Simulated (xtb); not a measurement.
**A workflow on C2H5BClP (SMILES PB/C=C\Cl)**

We compute a geometry optimisation (singlet C2H5BClP, GFN2-xTB), then a structure relaxation (singlet C2H5BClP, GFN2-xTB), then a reaction path (singlet C2H5BClP, GFN2-xTB) of C2H5BClP. 

The calculation is run with xtb 6.7.1.

1 further run of the same task is left out (set aside as unsound or not needed).

**1. Starting point**

C2H5BClP: 10 atoms, total charge 0, spin state singlet. SMILES: `PB/C=C\Cl`. The shape is that of a GFN2-xTB optimisation. This is one conformer, not always the lowest. The run starts from this shape.

Bond lengths: P1–B2 1.864 Å, B2–C3 1.542 Å, C3–C4 1.336 Å, C4–Cl5 1.711 Å, P1–H6 1.381 Å, P1–H7 1.379 Å, B2–H8 1.171 Å, C3–H9 1.086 Å, C4–H10 1.082 Å. Some angles: P1–B2–C3 119.0°, B2–C3–C4 127.1°, C3–C4–Cl5 124.0°, P1–B2–H8 119.0°, C3–B2–H8 121.7°, B2–P1–H6 101.9°, B2–P1–H7 101.6°, B2–C3–H9 118.7°, C4–C3–H9 114.2°, C3–C4–H10 123.7°.

**2. A structure relaxation at GFN2-xTB (run 1)**

File mol.xyz:

```xyz
10

P     -0.60408000    -1.74245000     1.36319000
B     -0.02630000    -0.79568000    -0.13539000
C      0.54078000     0.62579000     0.05181000
C      0.75202000     1.54054000    -0.89872000
Cl     0.42585000     1.28760000    -2.55926000
H     -1.22314000    -0.75488000     2.10404000
H     -1.76177000    -2.32678000     0.89296000
H     -0.00048000    -1.33756000    -1.17289000
H      0.77322000     0.96661000     1.05600000
H      1.12391000     2.53681000    -0.70174000
```

Command:

```
$ xtb mol.xyz --opt tight --gfn 2 -P 1 > out.txt 2> xtb.err
```

Log, cut to the lines that bear on the results:

```text
* xtb version 6.7.1
[...]
          :  # basis functions                  37          :
[...]
          :  # electrons                        28          :
[...]
          :  Hamiltonian                  GFN2-xTB          :
[...]
          :  net charge                          0          :
          :  unpaired electrons                  0          :
[...]
   *** convergence criteria satisfied after 14 iterations ***
[...]
   *** GEOMETRY OPTIMIZATION CONVERGED AFTER 1 ITERATIONS ***
[...]
   *** convergence criteria satisfied after 3 iterations ***
[...]
         ::                     SUMMARY                     ::
         :::::::::::::::::::::::::::::::::::::::::::::::::::::
         :: total energy             -15.080645770415 Eh    ::
         :: gradient norm              0.000779353595 Eh/a0 ::
         :: HOMO-LUMO gap              2.368883781575 eV    ::
         ::.................................................::
         :: SCC energy               -15.227560380723 Eh    ::
         :: -> isotropic ES            0.023592366114 Eh    ::
         :: -> anisotropic ES          0.001541950111 Eh    ::
         :: -> anisotropic XC          0.005681550095 Eh    ::
         :: -> dispersion             -0.006523587356 Eh    ::
         :: repulsion energy           0.146914610307 Eh    ::
         :: add. restraining           0.000000000000 Eh    ::
         :: total charge              -0.000000000000 e     ::
         :::::::::::::::::::::::::::::::::::::::::::::::::::::
[...]
        14        2.0000           -0.3801923             -10.3456 (HOMO)
        15                         -0.2931374              -7.9767 (LUMO)
[...]
     #   Z          covCN         q      C6AA      α(0)
     1  15 P        2.930    -0.174   168.261    23.306
     2   5 B        2.799     0.243    17.671     7.025
     3   6 C        2.866    -0.121    31.063     9.136
     4   6 C        2.799     0.058    26.682     8.462
     5  17 Cl       0.930    -0.141   103.547    15.568
     6   1 H        0.977     0.046     2.363     2.402
     7   1 H        0.977     0.053     2.280     2.360
     8   1 H        0.939    -0.081     4.935     3.473
     9   1 H        0.925     0.053     2.287     2.365
    10   1 H        0.926     0.064     2.154     2.295
[...]
     #   Z sym  total        # sym  WBO       # sym  WBO       # sym  WBO
 ---------------------------------------------------------------------------
     1  15 P    3.101 --     2 B    1.133     6 H    0.944     7 H    0.940
     2   5 B    3.351 --     1 P    1.133     3 C    1.083     8 H    0.965
     3   6 C    3.959 --     4 C    1.813     2 B    1.083     9 H    0.951
     4   6 C    3.915 --     3 C    1.813     5 Cl   1.022    10 H    0.964
     5  17 Cl   1.182 --     4 C    1.022
     6   1 H    0.997 --     1 P    0.944
     7   1 H    0.996 --     1 P    0.940
     8   1 H    0.993 --     2 B    0.965
     9   1 H    0.997 --     3 C    0.951
    10   1 H    0.996 --     4 C    0.964
 ---------------------------------------------------------------------------
[...]
molecular dipole:
                 x           y           z       tot (Debye)
 q only:       -0.037       0.200       0.533
   full:       -0.155       0.449       0.335       1.477
molecular quadrupole (traceless):
[...]
          | TOTAL ENERGY              -15.080645770415 Eh   |
          | GRADIENT NORM               0.000779353595 Eh/α |
          | HOMO-LUMO GAP               2.368883781575 eV   |
           -------------------------------------------------
[...]
```

Standard error:

```text
normal termination of xtb
```

It also wrote xtbopt.xyz:

```text
10
 energy: -15.080645770415 gnorm: 0.000779353595 xtb: 6.7.1
P           -0.60408000000000       -1.74245000000000        1.36319000000000
B           -0.02630000000000       -0.79568000000000       -0.13539000000000
C            0.54078000000000        0.62579000000000        0.05181000000000
C            0.75202000000000        1.54054000000000       -0.89872000000000
Cl           0.42585000000000        1.28760000000000       -2.55926000000000
H           -1.22314000000000       -0.75488000000000        2.10404000000000
H           -1.76177000000000       -2.32678000000000        0.89296000000000
H           -0.00048000000000       -1.33756000000000       -1.17289000000000
H            0.77322000000000        0.96661000000000        1.05600000000000
H            1.12391000000000        2.53681000000000       -0.70174000000000
```

Run time: 0.042 s. Hardware: 1 thread of Intel Xeon 6975P-C (Granite Rapids), shared host.

**3. Rotamer: a structure relaxation at GFN2-xTB (run 2)**

File start.xyz:

```xyz
10
C2H5BClP
P     -1.85514000    -1.00726000    -0.42954000
B     -0.02630000    -0.79568000    -0.13539000
C      0.54078000     0.62579000     0.05181000
C      0.75202000     1.54054000    -0.89872000
Cl     0.42585000     1.28760000    -2.55926000
H     -2.13404000     0.05282000    -1.26968000
H     -1.86831000    -1.98152000    -1.40599000
H      0.63784000    -1.74838000     0.01292000
H      0.77322000     0.96661000     1.05600000
H      1.12391000     2.53681000    -0.70174000
```

Command:

```
$ xtb start.xyz --gfn 2 -o tight --parallel 1 > start.out 2> xtb.err
```

Log:

```text
* xtb version 6.7.1
   ID    Z sym.   atoms
    1   15 P      1
    2    5 B      2
    3    6 C      3, 4
    4   17 Cl     5
    5    1 H      6-10

           -------------------------------------------------
          |                Calculation Setup                |
           -------------------------------------------------

          program call               : xtb start.xyz --gfn 2 -o tight --parallel 1
          coordinate file            : start.xyz
          omp threads                :                     1

           -------------------------------------------------
          |                 G F N 2 - x T B                 |
           -------------------------------------------------

      * Hamiltonian:
        H0-scaling (s, p, d)           1.850000    2.230000    2.230000
        zeta-weighting                 0.500000
      * Dispersion:
        s8                             2.700000
        a1                             0.520000
        a2                             5.000000
        s9                             5.000000
      * Repulsion:
        kExp                           1.500000    1.000000
        rExp                           1.000000
      * Coulomb:
        alpha                          2.000000
        third order                    shell-resolved
        anisotropic                    true
        a3                             3.000000
        a5                             4.000000
        cn-shift                       1.200000
        cn-exp                         4.000000
        max-rad                        5.000000

          ...................................................
          :                      SETUP                      :
          :.................................................:
          :  # basis functions                  37          :
          :  # atomic orbitals                  35          :
          :  # shells                           17          :
          :  # electrons                        28          :
          :  max. iterations                   250          :
          :  Hamiltonian                  GFN2-xTB          :
          :  restarted?                      false          :
          :  GBSA solvation                  false          :
          :  PC potential                    false          :
          :  electronic temp.          300.0000000     K    :
          :  accuracy                    1.0000000          :
          :  -> integral cutoff          0.2500000E+02      :
          :  -> integral neglect         0.1000000E-07      :
          :  -> SCF convergence          0.1000000E-05 Eh   :
          :  -> wf. convergence          0.1000000E-03 e    :
          :  Broyden damping             0.4000000          :
          :  net charge                          0          :
          :  unpaired electrons                  0          :
          ...................................................

 iter      E             dE          RMSdq      gap      omega  full diag
   1    -15.0345902 -0.150346E+02  0.869E+00    4.17       0.0  T
   2    -15.1680837 -0.133493E+00  0.628E+00    1.97       1.0  T
   3    -15.1967758 -0.286921E-01  0.365E+00    3.25       1.0  T
[... 10 lines of this table left out ...]
  14    -15.2246227 -0.234566E-08  0.443E-04    2.88      71.4  T

   *** convergence criteria satisfied after 14 iterations ***

         #    Occupation            Energy/Eh            Energy/eV
      -------------------------------------------------------------
         1        2.0000           -1.0587294             -28.8095
       ...           ...                  ...                  ...
         8        2.0000           -0.4766740             -12.9710
         9        2.0000           -0.4662062             -12.6861
        10        2.0000           -0.4460472             -12.1376
[... 8 lines of this table left out ...]
        19                         -0.1229288              -3.3451
       ...                                ...                  ...
        35                          0.9684542              26.3530
      -------------------------------------------------------------
                  HL-Gap            0.1057171 Eh            2.8767 eV
             Fermi-level           -0.3285446 Eh           -8.9402 eV

 SCC (total)                   0 d,  0 h,  0 min,  0.005 sec
 SCC setup                      ...        0 min,  0.000 sec (  1.207%)
 Dispersion                     ...        0 min,  0.000 sec (  0.593%)
 classical contributions        ...        0 min,  0.000 sec (  0.276%)
 integral evaluation            ...        0 min,  0.001 sec ( 16.290%)
 iterations                     ...        0 min,  0.003 sec ( 53.232%)
 molecular gradient             ...        0 min,  0.001 sec ( 27.115%)
 printout                       ...        0 min,  0.000 sec (  1.133%)

[... 3 lines left out ...]
         :: total energy             -15.077700472975 Eh    ::
[... 39 lines left out ...]
          :   energy convergence         0.1000000E-05 Eh   :
          :   grad. convergence          0.8000000E-03 Eh/α :
[... 26 lines left out ...]
 * total energy  :   -15.0777005 Eh     change       -0.9809504E-09 Eh
[... 16 lines left out ...]
 * total energy  :   -15.0781760 Eh     change       -0.4755366E-03 Eh
[... 16 lines left out ...]
 * total energy  :   -15.0783763 Eh     change       -0.2002808E-03 Eh
[... 16 lines left out ...]
 * total energy  :   -15.0784471 Eh     change       -0.7081222E-04 Eh
[... 16 lines left out ...]
 * total energy  :   -15.0784772 Eh     change       -0.3007131E-04 Eh
[... 16 lines left out ...]
 * total energy  :   -15.0784980 Eh     change       -0.2082570E-04 Eh
[... 16 lines left out ...]
 * total energy  :   -15.0785212 Eh     change       -0.2318856E-04 Eh
[... 16 lines left out ...]
 * total energy  :   -15.0785490 Eh     change       -0.2782643E-04 Eh
[... 18 lines left out ...]
 * total energy  :   -15.0785624 Eh     change       -0.1338675E-04 Eh
[... 16 lines left out ...]
 * total energy  :   -15.0785730 Eh     change       -0.1059598E-04 Eh
[... 16 lines left out ...]
 * total energy  :   -15.0785743 Eh     change       -0.1322043E-05 Eh
[... 16 lines left out ...]
 * total energy  :   -15.0785752 Eh     change       -0.8585438E-06 Eh
[... 4 lines left out ...]
   *** GEOMETRY OPTIMIZATION CONVERGED AFTER 12 ITERATIONS ***
[... 2 lines left out ...]
 total energy gain   :        -0.0008747 Eh       -0.5489 kcal/mol
[... 15 lines left out ...]
 final structure:
[... 34 lines left out ...]
          |                Final Singlepoint                |
[... 18 lines left out ...]
          :  -> SCF convergence          0.1000000E-05 Eh   :
          :  -> wf. convergence          0.1000000E-03 e    :
[... 10 lines left out ...]
   *** convergence criteria satisfied after 3 iterations ***
[... 16 lines left out ...]
 SCC (total)                   0 d,  0 h,  0 min,  0.003 sec
 SCC setup                      ...        0 min,  0.000 sec (  1.394%)
 Dispersion                     ...        0 min,  0.000 sec (  0.519%)
 classical contributions        ...        0 min,  0.000 sec (  0.226%)
 integral evaluation            ...        0 min,  0.001 sec ( 25.796%)
 iterations                     ...        0 min,  0.001 sec ( 25.357%)
 molecular gradient             ...        0 min,  0.001 sec ( 44.646%)
 printout                       ...        0 min,  0.000 sec (  1.866%)

         :::::::::::::::::::::::::::::::::::::::::::::::::::::
         ::                     SUMMARY                     ::
         :::::::::::::::::::::::::::::::::::::::::::::::::::::
         :: total energy             -15.078575179117 Eh    ::
         :: gradient norm              0.000211304639 Eh/a0 ::
         :: HOMO-LUMO gap              2.799549919539 eV    ::
         ::.................................................::
         :: SCC energy               -15.226959106015 Eh    ::
         :: -> isotropic ES            0.023776349756 Eh    ::
         :: -> anisotropic ES          0.001226820628 Eh    ::
         :: -> anisotropic XC          0.005851075056 Eh    ::
         :: -> dispersion             -0.007070905153 Eh    ::
         :: repulsion energy           0.148383926898 Eh    ::
         :: add. restraining           0.000000000000 Eh    ::
         :: total charge               0.000000000000 e     ::
         :::::::::::::::::::::::::::::::::::::::::::::::::::::

           -------------------------------------------------
          |                Property Printout                |
           -------------------------------------------------

    * Orbital Energies and Occupations

         #    Occupation            Energy/Eh            Energy/eV
      -------------------------------------------------------------
         1        2.0000           -1.0594563             -28.8293
         2        2.0000           -0.6503812             -17.6978
         3        2.0000           -0.6382524             -17.3677
[... 21 lines of this table left out ...]
        25                          0.0271069               0.7376
       ...                                ...                  ...
        35                          0.9725364              26.4641
      -------------------------------------------------------------
                  HL-Gap            0.1028816 Eh            2.7995 eV
             Fermi-level           -0.3311609 Eh           -9.0113 eV

     #   Z          covCN         q      C6AA      α(0)
     1  15 P        2.923    -0.175   168.326    23.311
     2   5 B        2.797     0.254    17.522     6.996
     3   6 C        2.862    -0.120    31.031     9.131
[... 6 lines of this table left out ...]
    10   1 H        0.926     0.060     2.204     2.322

 Mol. C6AA /au·bohr⁶  :       2132.043661
 Mol. C8AA /au·bohr⁸  :      75361.254243
 Mol. α(0) /au        :         76.275695

Wiberg/Mayer (AO) data.
largest (>0.10) Wiberg bond orders for each atom

 ---------------------------------------------------------------------------
     #   Z sym  total        # sym  WBO       # sym  WBO       # sym  WBO
 ---------------------------------------------------------------------------
     1  15 P    3.104 --     2 B    1.158     6 H    0.941     7 H    0.936
     2   5 B    3.307 --     1 P    1.158     3 C    1.042     8 H    0.954
     3   6 C    3.964 --     4 C    1.877     2 B    1.042     9 H    0.937
[... 6 lines of this table left out ...]
    10   1 H    0.996 --     4 C    0.965
 ---------------------------------------------------------------------------

Topologies differ in total number of bonds
Writing topology from bond orders to xtbtopo.mol

molecular dipole:
                 x           y           z       tot (Debye)
 q only:        0.165      -0.050       0.527
   full:        0.447       0.104       0.262       1.343
molecular quadrupole (traceless):
                xx          xy          yy          xz          yz          zz
 q only:        0.927       0.793       1.973       1.360       3.128      -2.900
  q+dip:       -2.014       0.705       3.730       2.235       2.886      -1.717
   full:       -2.031       0.343       2.424       2.189       3.583      -0.392

           -------------------------------------------------
          |                Geometry Summary                 |
           -------------------------------------------------

      molecular mass/u    :      106.2989032
   center of mass at/Å    :       -0.3368657       0.3409288      -1.1085177
  moments of inertia/u·Å² :        0.9558688E+02   0.2936022E+03   0.3654904E+03
rotational constants/cm⁻¹ :        0.1763593E+00   0.5741658E-01   0.4612332E-01

 * 9 selected distances

     #   Z          #   Z                                           value/Å
     1  15 P        2   5 B                                       1.8627334 (max)
     2   5 B        3   6 C                                       1.5521682
     3   6 C        4   6 C                                       1.3270700
     4   6 C        5  17 Cl                                      1.7250855
     1  15 P        6   1 H                                       1.3767189
     1  15 P        7   1 H                                       1.3805523
     2   5 B        8   1 H                                       1.1726092
     3   6 C        9   1 H                                       1.0856501
     4   6 C       10   1 H                                       1.0798046 (min)

 * 7 distinct bonds (by element types)

   Z      Z             #   av. dist./Å        max./Å        min./Å
   1 H    5 B           1     1.1726092     1.1726092     1.1726092
   1 H    6 C           2     1.0827273     1.0856501     1.0798046
   5 B    6 C           1     1.5521682     1.5521682     1.5521682
   6 C    6 C           1     1.3270700     1.3270700     1.3270700
   1 H   15 P           2     1.3786356     1.3805523     1.3767189
   5 B   15 P           1     1.8627334     1.8627334     1.8627334
   6 C   17 Cl          1     1.7250855     1.7250855     1.7250855

optimized geometry written to: xtbopt.xyz

           -------------------------------------------------
          | TOTAL ENERGY              -15.078575179117 Eh   |
          | GRADIENT NORM               0.000211304639 Eh/α |
          | HOMO-LUMO GAP               2.799549919539 eV   |
           -------------------------------------------------

------------------------------------------------------------------------
------------------------------------------------------------------------
 total:
 * wall-time:     0 d,  0 h,  0 min,  0.062 sec
 *  cpu-time:     0 d,  0 h,  0 min,  0.062 sec
 * ratio c/w:     1.000 speedup
 SCF:
 * wall-time:     0 d,  0 h,  0 min,  0.005 sec
 *  cpu-time:     0 d,  0 h,  0 min,  0.005 sec
 * ratio c/w:     1.000 speedup
 ANC optimizer:
 * wall-time:     0 d,  0 h,  0 min,  0.051 sec
 *  cpu-time:     0 d,  0 h,  0 min,  0.051 sec
 * ratio c/w:     1.000 speedup
```

Standard error:

```text
normal termination of xtb
```

It took 0.082 s on 1 thread of Intel Xeon 6975P-C (Granite Rapids), shared host.

Steps, from the record of the run:

```
step  energy from the first frame kept (eV)
   0                                 0.0000
   1                                -0.0129
   2                                -0.0184
   3                                -0.0203
   4                                -0.0211
   5                                -0.0217
   6                                -0.0223
   7                                -0.0231
   8                                -0.0235
   9                                -0.0237
  10                                -0.0238
  11                                -0.0238
```

After the run. Bond lengths: P1–B2 1.863 Å, B2–C3 1.552 Å, C3–C4 1.327 Å, C4–Cl5 1.725 Å, P1–H6 1.377 Å, P1–H7 1.381 Å, B2–H8 1.173 Å, C3–H9 1.086 Å, C4–H10 1.080 Å. Some angles: P1–B2–C3 121.4°, B2–C3–C4 128.2°, C3–C4–Cl5 122.8°, P1–B2–H8 118.6°, C3–B2–H8 119.2°, B2–P1–H6 102.0°, B2–P1–H7 100.5°, B2–C3–H9 116.7°, C4–C3–H9 115.1°, C3–C4–H10 124.8°.

(Continued in part 2 of 2.)
